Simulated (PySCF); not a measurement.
# SnGeH6 (SMILES [GeH3][SnH3]): levels of theory compared

Wanted: a comparison of 6 runs (HF/3-21G, BHLYP/def2-SVP, M06-L/def2-SVP, PBE0/def2-SVP, TPSS/def2-SVP, revPBE/def2-SVP) of SnGeH6. Input form: a Python script.

The calculation is run with PySCF 2.14.0.

1 further run of the same task is left out (set aside as unsound or not needed).

## 1. The molecule

SnGeH6 has 8 atoms, charge 0, and is taken as a singlet. As SMILES, `[GeH3][SnH3]`. The coordinates come from a PBE0-D4/def2-TZVP relaxation.

Bond lengths: Ge1–Sn2 2.595 Å, Ge1–H3 1.538 Å, Ge1–H4 1.538 Å, Ge1–H5 1.538 Å, Sn2–H6 1.707 Å, Sn2–H7 1.707 Å, Sn2–H8 1.707 Å. Some angles: Ge1–Sn2–H6 110.4°, Ge1–Sn2–H7 110.5°, Ge1–Sn2–H8 110.4°, Sn2–Ge1–H3 110.4°, Sn2–Ge1–H4 110.4°, Sn2–Ge1–H5 110.4°, H6–Sn2–H7 108.5°, H6–Sn2–H8 108.5°, H7–Sn2–H8 108.5°, H3–Ge1–H4 108.5°.

## 2. The energy at HF/3-21G (run 1)

Contents of geometry.xyz:

```xyz
8
GeH6Sn
Ge    -0.754100     0.285800    -1.041300
Sn     0.751500    -0.290300     0.992300
H     -1.830800     1.307300    -0.639500
H     -1.453400    -0.978600    -1.567000
H      0.087500     0.886500    -2.179300
H     -0.187600    -0.932800     2.265200
H      1.931000    -1.444200     0.553800
H      1.547900     1.109100     1.560100
```

Contents of job.py:

```python
from pyscf import gto

system = gto.M(
    atom='geometry.xyz',
    basis='3-21g',
    charge=0,
    max_memory=1860,
    verbose=4,
    spin=0,
)

mf = system.RHF()
mf.conv_tol = 1e-10
mf.kernel()
if not mf.converged:
    mf = mf.newton().run(mf.mo_coeff, mf.mo_occ)

etot = mf.e_tot
print('Final energy', etot)
```

Command:

```
$ OMP_NUM_THREADS=1 python job.py
```

What it wrote:

```text
PySCF version 2.14.0

[INPUT] num. atoms = 8
[INPUT] num. electrons = 88
[INPUT] charge = 0
[INPUT] spin (= nelec alpha-beta = 2S) = 0
[INPUT] symmetry False subgroup None
[INPUT] Mole.unit = angstrom
[INPUT] Symbol           X                Y                Z      unit          X                Y                Z       unit  Magmom
[INPUT]  1 Ge    -0.754100000000   0.285800000000  -1.041300000000 AA   -1.425042470535   0.540083726401  -1.967771813510 Bohr   0.0
[INPUT]  2 Sn     0.751500000000  -0.290300000000   0.992300000000 AA    1.420129182611  -0.548587493961   1.875175233406 Bohr   0.0
[INPUT]  3 H     -1.830800000000   1.307300000000  -0.639500000000 AA   -3.459710588854   2.470438962644  -1.208479856659 Bohr   0.0
[INPUT]  4 H     -1.453400000000  -0.978600000000  -1.567000000000 AA   -2.746527949443  -1.849285985499  -2.961200837193 Bohr   0.0
[INPUT]  5 H      0.087500000000   0.886500000000  -2.179300000000 AA    0.165351035899   1.675242209427  -4.118280143265 Bohr   0.0
[INPUT]  6 H     -0.187600000000  -0.932800000000   2.265200000000 AA   -0.354512620968  -1.762736528994   4.280607617365 Bohr   0.0
[INPUT]  7 H      1.931000000000  -1.444200000000   0.553800000000 AA    3.649061146535  -2.729142469097   1.046530327784 Bohr   0.0
[INPUT]  8 H      1.547900000000   1.109100000000   1.560100000000 AA    2.925107068214   2.095895244755   2.948161726934 Bohr   0.0

nuclear repulsion = 445.383789522777
number of shells = 35
number of NR pGTOs = 153
number of NR cGTOs = 65
basis = 3-21g
ecp = {}

******** <class 'pyscf.scf.hf.RHF'> ********
method = RHF
initial guess = minao
damping factor = 0
level_shift factor = 0
DIIS = <class 'pyscf.scf.diis.CDIIS'>
diis_start_cycle = 1
diis_space = 8
diis_damp = 0
SCF conv_tol = 1e-10
SCF conv_tol_grad = None
SCF max_cycles = 50
direct_scf = True
direct_scf_tol = 1e-13
Set gradient conv threshold to 1e-05
Initial guess from minao.
init E= -8049.70921986831
  HOMO = -0.330938569582211  LUMO = 0.0328833855409221  gap/eV = 9.90010
cycle= 1 E= -8065.02872234377  delta_E= -15.3  |g|= 0.177  |ddm|= 2.24
  HOMO = -0.369168172098341  LUMO = 0.115229084725778  gap/eV = 13.18112
cycle= 2 E= -8065.04362220448  delta_E= -0.0149  |g|= 0.0375  |ddm|= 0.373
  HOMO = -0.37753325407057  LUMO = 0.115294193584812  gap/eV = 13.41052
cycle= 3 E= -8065.04467036298  delta_E= -0.00105  |g|= 0.00602  |ddm|= 0.133
  HOMO = -0.376109319528746  LUMO = 0.116918817935738  gap/eV = 13.41598
cycle= 4 E= -8065.0447001681  delta_E= -2.98e-05  |g|= 0.000628  |ddm|= 0.0248
  HOMO = -0.376562515314919  LUMO = 0.11671845729107  gap/eV = 13.42286
cycle= 5 E= -8065.04470045851  delta_E= -2.9e-07  |g|= 0.000143  |ddm|= 0.00262
  HOMO = -0.376545237427743  LUMO = 0.116732644180252  gap/eV = 13.42277
cycle= 6 E= -8065.04470047827  delta_E= -1.98e-08  |g|= 2.03e-05  |ddm|= 0.000669
  HOMO = -0.37654681976192  LUMO = 0.116732618717409  gap/eV = 13.42282
cycle= 7 E= -8065.04470047874  delta_E= -4.67e-10  |g|= 3.82e-06  |ddm|= 0.000106
  HOMO = -0.376546886590637  LUMO = 0.116732191159774  gap/eV = 13.42281
cycle= 8 E= -8065.04470047873  delta_E= 5.46e-12  |g|= 8.8e-07  |ddm|= 1.94e-05
  HOMO = -0.376546789974915  LUMO = 0.116732184805545  gap/eV = 13.42280
Extra cycle  E= -8065.04470047873  delta_E=    0  |g|= 3.39e-07  |ddm|= 3.19e-06
converged SCF energy = -8065.04470047873
Final energy -8065.044700478735
```

It took 0.82 s on 1 thread of Intel Xeon 6975P-C (Granite Rapids), shared host; peak memory 0.14 GiB.

## 3. The energy at BHLYP/def2-SVP (core potential) (run 2)

Contents of start.xyz:

```xyz
8
GeH6Sn
Ge    -0.754100     0.285800    -1.041300
Sn     0.751500    -0.290300     0.992300
H     -1.830800     1.307300    -0.639500
H     -1.453400    -0.978600    -1.567000
H      0.087500     0.886500    -2.179300
H     -0.187600    -0.932800     2.265200
H      1.931000    -1.444200     0.553800
H      1.547900     1.109100     1.560100
```

Contents of run.py:

```python
from pyscf import gto, dft

system = gto.M(
    atom='start.xyz',
    max_memory=1860,
    ecp={'Sn': 'def2-svp'},
    spin=0,
    basis='def2-svp',
    charge=0,
    verbose=3,
)

mf = dft.RKS(system)
mf.xc = 'bhandhlyp'
mf.conv_tol = 1e-10
mf.grids.level = 5
mf.kernel()
if not mf.converged:
    mf = mf.newton().run(mf.mo_coeff, mf.mo_occ)

e_final = mf.e_tot
print('E = %.10f Eh' % e_final)
```

Command:

```
$ OMP_NUM_THREADS=1 python run.py
```

What it wrote:

```text
converged SCF energy = -2294.51793764634
E = -2294.5179376463 Eh
```

Run time: 11 s. Hardware: 1 thread of Intel Xeon 6975P-C (Granite Rapids), shared host; peak memory 0.45 GiB.

Runs 3 to 5 aren't shown in full; the table further down has their settings and results.

## 4. The energy at revPBE/def2-SVP (core potential) (run 6)

Contents of calc.py:

```python
from pyscf import gto, dft

mol = gto.M(
    atom='''
Ge    -1.425042     0.540084    -1.967772
Sn     1.420129    -0.548587     1.875175
H     -3.459711     2.470439    -1.208480
H     -2.746528    -1.849286    -2.961201
H      0.165351     1.675242    -4.118280
H     -0.354513    -1.762737     4.280608
H      3.649061    -2.729142     1.046530
H      2.925107     2.095895     2.948162
''',
    ecp={'Sn': 'def2-svp'},
    max_memory=1860,
    unit='bohr',
    basis='def2-svp',
    verbose=4,
)

ks = dft.RKS(mol)
ks.xc = 'revpbe'
ks.grids.level = 5
ks.conv_tol = 1e-10
ks.kernel()
if not ks.converged:
    ks = ks.newton().run(ks.mo_coeff, ks.mo_occ)

energy = ks.e_tot
print('E(%s) = %.9f' % ('REVPBE', energy))
```

Command:

```
$ OMP_NUM_THREADS=1 python calc.py
```

What it wrote:

```text
PySCF version 2.14.0

[... 59 lines left out ...]
WARN: HOMO 0.129043207368008 == LUMO 0.129063831289099
[... 24 lines left out ...]
converged SCF energy = -2294.49672645354
E(REVPBE) = -2294.496726454
```

Run time: 12 s. Hardware: 1 thread of Intel Xeon 6975P-C (Granite Rapids), shared host; peak memory 0.46 GiB.

## 5. All runs side by side

| run | level | core potential | integration grid | energy (Eh) | dipole moment (D) | HOMO energy (eV) | LUMO energy (eV) | wall time |
| --- | --- | --- | --- | --- | --- | --- | --- | --- |
| 1 | HF/3-21G | – | – | -8065.044700 | 0.04 | -10.25 | 3.18 | 0.82 s |
| 2 | BHLYP/def2-SVP (core potential) | def2-svp | 5 | -2294.517938 | 0.10 | -8.81 | 1.01 | 11 s |
| 3 | M06-L/def2-SVP (core potential) | def2-svp | 5 | -2294.712877 | 0.05 | -6.96 | -0.10 | 19 s |
| 4 | PBE0/def2-SVP (core potential) | def2-svp | 5 | -2294.352431 | 0.09 | -7.91 | 0.15 | 11 s |
| 5 | TPSS/def2-SVP (core potential) | def2-svp | 5 | -2294.518394 | 0.10 | -7.01 | -0.56 | 19 s |
| 6 | revPBE/def2-SVP (core potential) | def2-svp | 5 | -2294.496726 | 0.10 | -6.81 | -0.63 | 12 s |

## 6. Results

| quantity | value |
| --- | --- |
| run 6: total energy | -2294.49673 Eh |
| run 6: dipole moment | 0.10 D |
| run 6: HOMO energy | -6.81 eV |
| run 6: LUMO energy | -0.63 eV |
| run 6: HOMO–LUMO gap | 6.18 eV |

The dipole moment (its size) runs from 0.04 D (HF/3-21G) to 0.10 D (revPBE/def2-SVP). The two ends differ in method and basis and core potential. The two dipoles point in opposite directions. The HOMO–LUMO gap runs from 6.18 eV (revPBE/def2-SVP) to 13.42 eV (HF/3-21G). Totals of different functionals can't be ranked against each other. Some runs of one species differ in core potentials or relativity; totals across that change don't compare. In run 1 relativity is left out where basis or elements ask for it. All runs together took 72 s, the longest 19 s.
